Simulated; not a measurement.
The system is Hf2Pd2Se2Br2O3.

```
CELL_PARAMETERS angstrom
7.58666 -1.70971 -1.17576
7.58666 1.70971 -1.17576
-2.02446 0.00000 13.05155
ATOMIC_POSITIONS crystal
Hf 0.94514 0.94514 0.06144
Hf 0.60628 0.60628 0.28309
Pd 0.17920 0.17920 0.50964
Pd 0.32286 0.32286 0.74307
Se 0.92232 0.92232 0.84566
Se 0.78991 0.78991 0.58800
Br 0.58645 0.58645 0.04520
Br 0.24604 0.24604 0.28651
O 0.59701 0.59701 0.42127
O 0.38554 0.38554 0.07302
O 0.03094 0.03094 0.22169
```

The cell was built by a generator and needn't be a form met in nature.

* Program: an electronic-structure code
* Task: relaxation of cell and atoms
* Functional: r2SCAN
* Potentials or basis: built-in PAW
* Cutoff: 500 eV (not typed: the program's choice for these potentials)
* k mesh: 6 × 6 × 2
* Occupations: fermi-dirac, width 0.05 eV
* Spin: no spin polarisation

At the start: volume 30.04 Å³/atom.

Problem. How do energy, volume and symmetry change on relaxing?

Solution. It ends after 21 steps and the volume is 25.13 Å³/atom (-16.3 %); space group Cm (No. 8, to 0.05 Å).

Step by step:
```csv
step,energy change (eV),largest force (eV/Å),volume (Å³)
1,0.0000,0.5235,330.44
2,-0.0193,0.3939,324.25
3,-0.0397,0.0764,324.72
4,-0.0416,0.0224,323.66
5,-0.0450,0.0207,320.73
6,-0.0486,0.0605,317.55
7,-0.0609,0.1777,302.89
8,-0.0685,0.1757,295.13
9,-0.0886,0.1102,280.81
10,-0.1055,0.1953,275.82
11,-0.1129,0.2617,276.81
12,-0.1165,0.1411,276.06
13,-0.1190,0.0330,275.04
14,-0.1192,0.0345,275.15
15,-0.1193,0.0183,275.22
16,-0.1194,0.0188,275.40
17,-0.1194,0.0231,275.62
18,-0.1193,0.0203,275.94
19,-0.1192,0.0115,276.20
20,-0.1192,0.0062,276.48
21,-0.1086,0.0082,276.48
```

Final structure:
```
Hf Pd Se Br O
1.0
     6.19105   -1.70330   -1.16534
     6.19105    1.70330   -1.16534
    -1.57911    0.00000   13.40652
Hf Pd Se Br O
2 2 2 2 3
Direct
  0.93415 0.93415 0.05444
  0.60520 0.60520 0.28153
  0.16879 0.16879 0.50544
  0.32314 0.32314 0.74310
  0.93213 0.93213 0.85115
  0.79632 0.79632 0.59231
  0.61271 0.61271 0.06022
  0.27959 0.27959 0.30724
  0.58054 0.58054 0.41034
  0.35951 0.35951 0.05751
  0.01961 0.01961 0.21531
```

Caveat: the volume moved by over 15 %; the plane-wave basis is chosen anew once the cell has moved, so the energies of steps on either side of that aren't comparable; the PAW data sets come from PBE, with cores solved anew for the run's functional, which leaves a small shift of forces and pressure.

A run of the r2SCAN cell relaxation behind this (11 atoms in its input) took 7.2 min of wall time on 8 threads of AMD EPYC 7B13 (Zen 3), with a peak memory of 2.8 GiB. Launch command: `dft run input.yaml --threads 8 --pin off --max-ram 20480MiB --backend cpu --events-out ev --progress --plain --runs-dir out`. The host was shared, and the program was a development build.
